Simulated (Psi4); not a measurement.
**HF/def2-TZVPPD (core potential) run of [Te2]2− ([Te2]2-)**

Aim: the energy change on altering one bond length of [Te2]2− ([Te2]2-) at HF/def2-TZVPPD (core potential), from 2 runs. 

The results are computed with Psi4 1.11.

2 further runs of the same task are left out: 2 set aside as unsound or not needed.

## (1) The molecule

The species is [Te2]2− (2 atoms), meant as a singlet with charge -2. Geometry: a GFN2-xTB relaxation, a rough one for these elements and not checked as a minimum.

Bond lengths: Te1–Te2 2.847 Å.

## (2) Energy and forces at HF/def2-TZVPPD (core potential)

input.dat reads:

```
memory 1.6 GB

molecule {
  -2 1
  Te     1.047470     0.356140     0.895960
  Te    -1.047470    -0.356140    -0.895960
  units angstrom
  symmetry c1
  no_reorient
  no_com
}

set {
  basis def2-TZVPPD
  reference rhf
  puream true
  e_convergence 1e-09
  d_convergence 1e-08
  scf_type pk
}

energy_value, wavefunction = gradient('scf', return_wfn=True)
```

Command:

```
$ psi4 input.dat output.dat -n 1
```

output.dat (excerpt; [...] marks lines left out):

```text
[...]
    !!!  WARNING: ECP capability is in beta. Please check occupations closely.  !!!
[...]
  Running in c1 symmetry.
[...]
  Nuclear repulsion =  107.051071901668124
[...]
  Multiplicity = 1
[...]
  Nalpha       = 25
  Nbeta        = 25
[...]
    Number of basis functions: 118
[...]
   @RHF iter   1:  -532.96273238731612   -3.25383e+00   1.10571e-02 ADIIS/DIIS
[...]
   @RHF iter  13:  -533.98406260730917   -5.37739e-11   5.25789e-09 DIIS
[...]
    Orbital Energies [Eh]
    ---------------------
    Doubly Occupied:
       1A     -6.744110     2A     -6.744090     3A     -4.715506
       4A     -4.715333     5A     -4.707489     6A     -4.707489
       7A     -4.707461     8A     -4.707461     9A     -1.573932
      10A     -1.568894    11A     -1.568768    12A     -1.568768
      13A     -1.567067    14A     -1.567067    15A     -1.559128
      16A     -1.559128    17A     -1.558982    18A     -1.558982
      19A     -0.440362    20A     -0.340571    21A     -0.013666
      22A      0.004629    23A      0.004629    24A      0.072775
      25A      0.072775
[...]
  @RHF Final Energy:  -533.98406260730917
   => Energetics <=
    Nuclear Repulsion Energy =            107.0510719016681236
    One-Electron Energy =               -1165.9913693556225098
    Two-Electron Energy =                 524.9562348466452022
    Total Energy =                       -533.9840626073091698
[...]
 Multipole Moments:
 ------------------------------------------------------------------------------------
     Multipole            Electronic (a.u.)      Nuclear  (a.u.)        Total (a.u.)
 ------------------------------------------------------------------------------------
 L = 1.  Multiply by 2.5417464519 to convert [e a0] to [Debye]
 Dipole X            :         -0.0000000            0.0000000           -0.0000000
 Dipole Y            :         -0.0000000            0.0000000           -0.0000000
 Dipole Z            :         -0.0000000            0.0000000           -0.0000000
 Magnitude           :                                                    0.0000000
[...]
  -Total Gradient:
     Atom            X                  Y                   Z
    ------   -----------------  -----------------  -----------------
       1        0.002657603079     0.000903631729     0.002273200939
       2       -0.002657603079    -0.000903631729    -0.002273200939
[...]
```

Wall time 15 s (1 thread of Intel Xeon 6975P-C (Granite Rapids), shared host); peak memory 0.56 GiB.

## (3) The distorted shape

run_ase.py reads:

```python
import numpy as np
from ase.calculators.psi4 import Psi4
from ase import Atoms

a = Atoms(['Te', 'Te'], positions=[
    [1.361718, 0.462984, 1.164754],
    [-1.047470, -0.356140, -0.895960],
])
calc = Psi4(atoms=a, method='scf', basis='def2-TZVPPD', memory='1600MB', num_threads=1, charge=-2, multiplicity=1, label='calc')
calc.psi4.set_options({'puream': True, 'e_convergence': 1e-09, 'd_convergence': 1e-08, 'scf_type': 'pk'})
a.calc = calc

forces = a.get_forces()
print(f'energy: {a.get_potential_energy():.6f} eV')
print('forces / eV A^-1')
print(np.round(forces, 5))
```

Command:

```
$ python run_ase.py
```

calc.dat (excerpt; [...] marks lines left out):

```text
[...]
    !!!  WARNING: ECP capability is in beta. Please check occupations closely.  !!!
[...]
  Running in c1 symmetry.
[...]
  Nuclear repulsion =   93.087620617986232
[...]
  Multiplicity = 1
[...]
  Nalpha       = 25
  Nbeta        = 25
[...]
    Number of basis functions: 118
[...]
   @RHF iter   1:  -533.11526376535846   -3.37849e+00   9.90279e-03 ADIIS/DIIS
[...]
   @RHF iter  14:  -533.96789790746561   -3.72893e-11   6.37518e-09 DIIS
[...]
    Orbital Energies [Eh]
    ---------------------
    Doubly Occupied:
       1A     -6.754691     2A     -6.754684     3A     -4.726795
       4A     -4.726770     5A     -4.717431     6A     -4.717431
       7A     -4.717425     8A     -4.717425     9A     -1.582999
      10A     -1.581516    11A     -1.578950    12A     -1.578950
      13A     -1.578454    14A     -1.578454    15A     -1.568355
      16A     -1.568355    17A     -1.568333    18A     -1.568333
      19A     -0.415333    20A     -0.363615    21A      0.012477
      22A      0.012614    23A      0.012614    24A      0.051468
      25A      0.051468
[...]
  @RHF Final Energy:  -533.96789790746561
   => Energetics <=
    Nuclear Repulsion Energy =             93.0876206179862322
    One-Electron Energy =               -1137.6637189545690489
    Two-Electron Energy =                 510.6082004291172893
    Total Energy =                       -533.9678979074656127
[...]
 Multipole Moments:
 ------------------------------------------------------------------------------------
     Multipole            Electronic (a.u.)      Nuclear  (a.u.)        Total (a.u.)
 ------------------------------------------------------------------------------------
 L = 1.  Multiply by 2.5417464519 to convert [e a0] to [Debye]
 Dipole X            :          0.0000000            0.0000000            0.0000000
 Dipole Y            :          0.0000000            0.0000000            0.0000000
 Dipole Z            :          0.0000000            0.0000000            0.0000000
 Magnitude           :                                                    0.0000000
[...]
  -Total Gradient:
     Atom            X                  Y                   Z
    ------   -----------------  -----------------  -----------------
       1        0.021067856492     0.007163079663     0.018020500207
       2       -0.021067856492    -0.007163079663    -0.018020500208
[...]
```

On the terminal:

```text
Memory set to   1.490 GiB by Python driver.
  Threads set to 1 by Python driver.

  Memory set to   1.490 GiB by Python driver.
  Threads set to 1 by Python driver.
energy: -14530.006595 eV
forces / eV A^-1
[[-1.08335 -0.36834 -0.92665]
 [ 1.08335  0.36834  0.92665]]
```

It took 14 s on 1 thread of Intel Xeon 6975P-C (Granite Rapids), shared host; peak memory 0.58 GiB.

## (4) Outcome

At HF/def2-TZVPPD (core potential):

| quantity | value |
| --- | --- |
| first shape: total energy | -533.98406 Eh |
| first shape: HOMO energy | 1.98 eV |
| first shape: LUMO energy | 6.82 eV |
| first shape: HOMO–LUMO gap (to an unbound level, set by the basis) | 4.84 eV |
| first shape: largest force on an atom | 0.186 eV/Å |
| distorted shape: total energy | -533.96790 Eh |
| distorted shape: HOMO energy | 1.40 eV |
| distorted shape: LUMO energy | 6.63 eV |
| distorted shape: HOMO–LUMO gap (to an unbound level, set by the basis) | 5.23 eV |
| distorted shape: largest force on an atom | 1.472 eV/Å |
| energy change with the Te1–Te2 bond stretched from 2.847 to 3.274 Å | 0.440 eV |

With the Te1–Te2 bond stretched from 2.847 to 3.274 Å the energy rises by 0.44 eV (10.1 kcal/mol). The first shape isn't relaxed at this level, so the change isn't measured from a minimum. The HOMO (first shape) lies at positive energy, 1.98 eV: the electron is unbound at this level or held by a compact basis; values depend on the basis. The HOMO (distorted shape) lies at positive energy, 1.40 eV: the electron is unbound at this level or held by a compact basis; values depend on the basis.
